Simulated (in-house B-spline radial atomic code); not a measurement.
# Tb⁵⁴⁺: parity violation, electron EDM and field shifts

How strongly does Tb⁵⁴⁺ (core [He] 2s2 2p6) respond to a weak charge, an electron EDM and a larger nucleus? Each constant is a sum over states, at Dirac-Hartree-Fock, with RPA, and on Brueckner orbitals.

Program: an in-house B-spline radial atomic code, version 1. Level of theory: Dirac-Hartree-Fock, RPA and Brueckner orbitals, sums over states, B-spline basis. These are calculated values, not measurements, unless marked.

**1. The system**

* element: terbium (Z = 65)
* charge: +54
* closed core: [He] 2s2 2p6
* nucleus: mass number 159, rms radius 5.060 fm

**2. The run and its levels**

Settings of the run, as the program recorded them:

```ini
basis_form = 2
Z = 65
core_configuration = [He] 2s2 2p6
rms_radius = 5.06
mass_number = 159
speed_of_light = 137.035999084
box_radius = 1.273
lmax = 6
intervals = 54
virtual_cutoff = 8450.0
```

Launch:

```
$ python run_mb.py task.json out
```

The settings stand in task.json.

From the run's result record (rounded, not every field):

```text
{
  "status": "converged",
  "levels_used [hartree]": {
    "3s1/2": [-191.9486, -191.9813],
    "4s1/2": [-104.4958, -104.5069],
    "5s1/2": [-65.51993, -65.52519],
    "3p1/2": [-187.112, -187.1546],
    "4p1/2": [-102.4956, -102.5099],
    "5p1/2": [-64.51658, -64.52332],
    "3p3/2": [-179.5586, -179.5961],
    "4p3/2": [-99.40933, -99.42236],
    "5p3/2": [-62.94244, -62.9487],
    "3d3/2": [-173.6473, -173.6925],
    "4d3/2": [-97.16395, -97.17688],
    "5d3/2": [-61.86206, -61.86794],
    "3d5/2": [-171.8874, -171.9282],
    "4d5/2": [-96.40537, -96.41697],
    "5d5/2": [-61.46615, -61.47145]
  },
  "lowest_core_excitation [hartree]": 232.522
}
```

Run time: 5 s. Hardware: 1 thread of Arm Neoverse V2, shared host; peak memory 0.17 GiB.

Valence levels (eV):

```
state       DHF  Brueckner   shift
3s1/2  -5223.19   -5224.08  -0.891
4s1/2  -2843.48   -2843.78  -0.303
5s1/2  -1782.89   -1783.03  -0.143
3p1/2  -5091.58   -5092.74   -1.16
4p1/2  -2789.05   -2789.44  -0.389
5p1/2  -1755.59   -1755.77  -0.184
3p3/2  -4886.04   -4887.06   -1.02
4p3/2  -2705.07   -2705.42  -0.355
5p3/2  -1712.75   -1712.92  -0.170
```

**3. Weak-charge mixing**

The record's fields for this part:

```text
{
  "pnc": [
    ["4s1/2", "3s1/2", 0.0063218, 0.0063748, 0.0063841],
    ["3d3/2", "3s1/2", 0.030518, 0.030977, 0.03106],
    ["4p1/2", "3p1/2", 0.0062912, 0.0063896, 0.006411],
    ["3p3/2", "3p1/2", 0.036854, 0.037351, 0.037452],
    ["5s1/2", "3s1/2", 0.0027782, 0.0027848, 0.0027881]
  ]
}
```

Size of E1 per unit weak charge (10⁻¹¹ e bohr):

```
pair of states       DHF       RPA  Brueckner + RPA
 4s1/2 – 3s1/2  0.006322  0.006375         0.006384
 3d3/2 – 3s1/2   0.03052   0.03098          0.03106
 4p1/2 – 3p1/2  0.006291  0.006390         0.006411
 3p3/2 – 3p1/2   0.03685   0.03735          0.03745
 5s1/2 – 3s1/2  0.002778  0.002785         0.002788
```

**4. T-violating constants**

From the result record:

```text
{
  "edm": [
    ["3s1/2", 98.213, 99.638, 99.916, -0.4899, -0.49698, -0.49836],
    ["4s1/2", 186.81, 190.25, 190.65, -0.93465, -0.95169, -0.95368],
    ["3p1/2", -101.12, -102.57, -102.85, 0.50442, 0.51165, 0.51304],
    ["4p1/2", -190.71, -194.23, -194.63, 0.95423, 0.97162, 0.97361]
  ]
}
```

Enhancement factor of the electron EDM:

```
state     DHF     RPA  Brueckner + RPA
3s1/2   98.21   99.64            99.92
4s1/2   186.8   190.2            190.7
3p1/2  -101.1  -102.6           -102.8
4p1/2  -190.7  -194.2           -194.6
```

**5. Response to the nuclear radius**

In the record:

```text
{
  "field_shift [state, GHz/fm^2 (three levels)]": [
    ["3s1/2", 3209.5, 3174.9, 3177.6],
    ["4s1/2", 1302.2, 1286.5, 1287.2],
    ["3p1/2", 165.17, 53.119, 53.192],
    ["4p1/2", 70.468, 27.116, 27.143],
    ["3p3/2", 0.0066913, -90.963, -91.029],
    ["4p3/2", 0.0029259, -36.054, -36.068],
    ["3d3/2", 2.4946e-05, -58.931, -58.966],
    ["4d3/2", 1.4734e-05, -21.607, -21.61],
    ["3d5/2", -5.6323e-07, -53.778, -53.806],
    ["4d5/2", -3.2538e-07, -19.927, -19.93]
  ]
}
```

Field-shift constants (GHz/fm²):

```
state        DHF     RPA  Brueckner + RPA
3s1/2       3210    3175             3178
4s1/2       1302    1286             1287
3p1/2      165.2   53.12            53.19
4p1/2      70.47   27.12            27.14
3p3/2   0.006691  -90.96           -91.03
4p3/2   0.002926  -36.05           -36.07
3d3/2  2.495e-05  -58.93           -58.97
4d3/2  1.473e-05  -21.61           -21.61
```

**6. Results**

| quantity | value |
| --- | --- |
| E1 (4s1/2 – 3s1/2) per unit weak charge | 0.006384 × 10⁻¹¹ e bohr |
| EDM enhancement, 3s1/2 | 99.92 |
| atomic EDM per C_SP and nucleon, 3s1/2 | -0.4984 × 10⁻²⁰ e cm |
| field shift, 3s1/2 | 3178 GHz/fm² |

The 4s1/2 – 3s1/2 amplitude changes by +0.84 % from DHF to RPA and by +0.15 % more on Brueckner orbitals. The EDM enhancement of 3s1/2 is 99.9, so in that state the EDM exceeds the electron's own. These effects come from s and p1/2 electrons at the nucleus and grow steeply with Z. 3p3/2 has no density at the nucleus, so its DHF field shift is near zero; the RPA value, -91.0 GHz/fm², comes from the core's response and has the opposite sign to that of the s states. Breit, QED, the neutron skin and higher orders are left out.
